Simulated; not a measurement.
**B (hcp type): how the settings move a single-point run**

Question: which choices in the input matter for B (hcp type)?

Program: an electronic-structure code. Level of theory: reference: DFT, PBEsol, PAW with the program's default frozen-core files, scalar-relativistic. These are calculated values, not measurements.

1 further run of the same task is left out (set aside as unsound or not needed). Runs told in other sessions of the task aren't counted.

## Step 1: The structure to begin with

The structure is hexagonal, space group P6_3/mmc (No. 194). The conventional cell has a = 1.668 Å, b = 1.668 Å, c = 2.950 Å, α = 90.00°, β = 90.00°, γ = 120.00°. Around B (site symmetry -6m2) lie 12 B at 1.67 to 1.76 Å.

As a file:

```xyz
2
Lattice="1.6682 0.0000 0.0000 -0.8341 1.4447 0.0000 0.0000 0.0000 2.9498" Properties=species:S:1:pos:R:3 pbc="T T T"
B     0.0000    0.9631    0.7375
B     0.8341    0.4816    2.2124
```

## Step 2: Baseline

input.yaml reads:

```yaml
crystal:
  lattice:
    - [1.66816985, 0.0, 0.0]
    - [-0.834084925, 1.4446774679, 0.0]
    - [0.0, 0.0, 2.9498497275]
  atoms:
    - { symbol: B, position: [0.3333333333, 0.6666666667, 0.25] }
    - { symbol: B, position: [0.6666666667, 0.3333333333, 0.75] }
kpoints:
  mp_grid: { grid: [21, 21, 11] }
  band_path:
    path:
      - [0.0, 0.0, 0.0]
      - [0.5, 0.0, 0.0]
      - [0.3333333333, 0.3333333333, 0.0]
      - [0.0, 0.0, 0.0]
      - [0.0, 0.0, 0.5]
      - [0.5, 0.0, 0.5]
      - [0.3333333333, 0.3333333333, 0.5]
      - [0.0, 0.0, 0.5]
      - [0.5, 0.0, 0.5]
    npoints: 8
scf:
  occupations: { method: fermi_dirac, width: 0.08 }
hamiltonian:
  xc: pbesol
  pseudopotentials: { kind: paw }
output:
  forces: true
  stress: true
  eigenvalues: true
  populations: true
  dos: { projected: true, de: 0.2, e_range: [-14, 8] }
```

Command:

```
$ dft run input.yaml --threads 1 --pin off --max-ram 2048MiB --backend cpu --events-out ev --progress --plain --runs-dir out
```

Excerpt of the output:

```text
[...]
Basis set: ecut = 420 eV, 135 PW (Γ), exchange–correlation on 24×24×40 points (8 copies of the dense FFT grid, shifted against one another)
[...]
k-points: 288 of 4851
[...]
SCF iter   1: F=—  HF=-299.147618 eV  |F-HF|=—  |Δ(HF+E_count)|=         —  Δρ=3.13e-2  dr2=2.92e-2  ethr=1.77e-3  ⟨swp⟩=4.7  Hψ=14041  notcnv=0
preconditioner: auto → none  [metal: Δε(μ)=0.027 eV  Ē_g=22.605 eV  σ=0.080 eV  W_gap=0.08  n_scr=2 (ndim 8)  ℏωp=34.1 eV  f_vac=0.000  D(μ)=0.46/eV (n_scr^D=2)  sad-step TF]
SCF iter   2: F=—  HF=-299.140125 eV  |F-HF|=—  |Δ(HF+E_count)|=   7.49e-3  Δρ=1.83e-2  dr2=1.00e-2  ethr=4.86e-4  ⟨swp⟩=1.0  Hψ=4320  notcnv=0
[...]
SCF iter   5: F=-299.136237 eV  HF=-299.136237 eV  |F-HF|=2.77e-11  |Δ(HF+E_count)|=   4.21e-9  Δρ=1.71e-6  dr2=7.30e-11  ethr=5.48e-10  ⟨swp⟩=1.3  Hψ=2236  notcnv=0
SCF iter   6: F=-299.136237 eV  HF=-299.136237 eV  |F-HF|=1.14e-13  |Δ(HF+E_count)|=  5.04e-11  Δρ=1.39e-7  dr2=2.88e-13  ethr=1.22e-12  ⟨swp⟩=1.7  Hψ=7899  notcnv=0
[...]
SCF converged after 6 iterations
Free energy (F): -299.136237 eV
[...]
E sigma→0 (E₀):  -299.131832 eV
[...]
Fermi energy:    24.093752 eV
[...]
  P = ⅓ Tr σ = 334.9076 GPa (3349.076 kbar)
[...]
```

Wall time 2.2 s (1 thread of Arm Neoverse V1, shared host); peak memory 0.26 GiB.

## Step 3: Variant: mixing.algorithm broyden, mixing.beta 0.7

input.yaml: that of step 2 with these lines changed.

```diff
@@ -24,2 +24,3 @@
   occupations: { method: fermi_dirac, width: 0.08 }
+  mixing: { algorithm: broyden, beta: 0.7 }
 hamiltonian:
@@ -32,2 +33,5 @@
   populations: true
-  dos: { projected: true, de: 0.2, e_range: [-14, 8] }
+  write_density: true
+  write_potential: true
+  elf: true
+  volumetric_format: npy
```

Command:

```
$ dft run input.yaml --threads 1 --pin off --max-ram 2048MiB --backend cpu --events-out ev --progress --plain --runs-dir out
```

Output, shortened:

```text
[...]
Pseudopotentials: kind: paw
Pseudopotential: B, paw, valence charge 3, recommended cutoff 420 eV (normal)
Functional definition: PBEsol
[...]
Crystal: 2 atoms, lattice volume = 7.109 Å³
Basis set: ecut = 420 eV, 135 PW (Γ), exchange–correlation on 24×24×40 points (8 copies of the dense FFT grid, shifted against one another)
Bands: 7, of which v1, the nominal top of the filled ones, is band 3 counted from 1 (2 counted from 0)
Symmetry: 24 space group operations
Space group: P63/mmc (ITA 194), of the structure as read, at distance tolerance 1.9e-5 Å
k-points: 288 of 4851
[...]
SCF iter   1: F=—  HF=-299.147625 eV  |F-HF|=—  |Δ(HF+E_count)|=         —  Δρ=3.13e-2  dr2=2.92e-2  ethr=1.77e-3  ⟨swp⟩=4.7  Hψ=14041  notcnv=0
[...]
SCF iter   5: F=-299.136237 eV  HF=-299.136237 eV  |F-HF|=3.95e-11  |Δ(HF+E_count)|=   4.26e-9  Δρ=8.46e-6  dr2=1.29e-9  ethr=3.61e-10  ⟨swp⟩=4.5  Hψ=7836  notcnv=0
[...]
NSCF: frozen V_eff on 65 k-points
SCF converged after 5 iterations
Stability not checked: this state was not tested for a lower state beside it, because the mixer in use, unlike msr1, does not test its closes by its own steps (another_mixer; see scf.mixing.algorithm and scf.lower_state_search)
Free energy (F): -299.136237 eV
[...]
E sigma→0 (E₀):  -299.131832 eV
Entropy (-TS):   -0.008811 eV (-4.406 meV/atom)
Fermi energy:    24.093761 eV
[...]
--- Forces (eV/Å), atoms counted from 1 ---
  atom   1  B      0.00000000     0.00000000     0.00000000
  atom   2  B     -0.00000000    -0.00000000     0.00000000
[...]
--- Stress (GPa, compression-positive) ---
      334.898449      -0.000000       0.000000
        0.000000     334.898449       0.000000
        0.000000       0.000000     334.927215
  P = ⅓ Tr σ = 334.9080 GPa (3349.080 kbar)
--- Band table (eV; the first three rows and the last of 288) ---
  k-point 0: bands = ["-1.6656", "7.8923", "16.1722", "45.4919", "46.7514", "46.7514", "50.3453"]
[...]
--- Löwdin populations: 2 sites ---
  site symbol       q [e]
     0      B      2.9775
     1      B      2.9775
  spilling = 0.007513 (of n_electrons = 6.000000)
```

It took 2.4 s on 1 thread of Arm Neoverse V1, shared host; peak memory 0.26 GiB.

The changed mixing doesn't alter the result here (within 0.5 meV/atom).

## Step 4: Comparison

```csv
run,ending,energy change,pressure (GPa),gap (eV),force (eV/Å),cycles,time
reference,converged,0,334.9,0.00,0.00,6,2.2 s
"1: mixing.algorithm broyden, mixing.beta 0.7",converged,0.0 meV/atom,334.9,0.00,0.00,5,2.4 s
```

Times don't compare one to one where runs were asked for different outputs or read a saved state (see the inputs); cycles may leave out searches for a lower state.

Residual by cycle in the longest SCF loop of each run; runs are numbered as in the table. The quantity is the density residual dr2, in eV.

```csv
cycle,reference,run 1
1,0.0292,0.0292
2,0.01,0.00517
3,1.8e-6,1.7e-6
4,3.3e-8,2.2e-8
5,7.3e-11,1.3e-9
6,2.9e-13,-
```

**Reading.** Same state: the changed mixing leaves the energy within 0.5 meV/atom. The structure is not at rest: the sound run finds 335 GPa, so these are no properties of the relaxed crystal. 

At pressures up to 335 GPa the PAW spheres may overlap and frozen cores may not hold, so those PAW values are rough without an all-electron check.
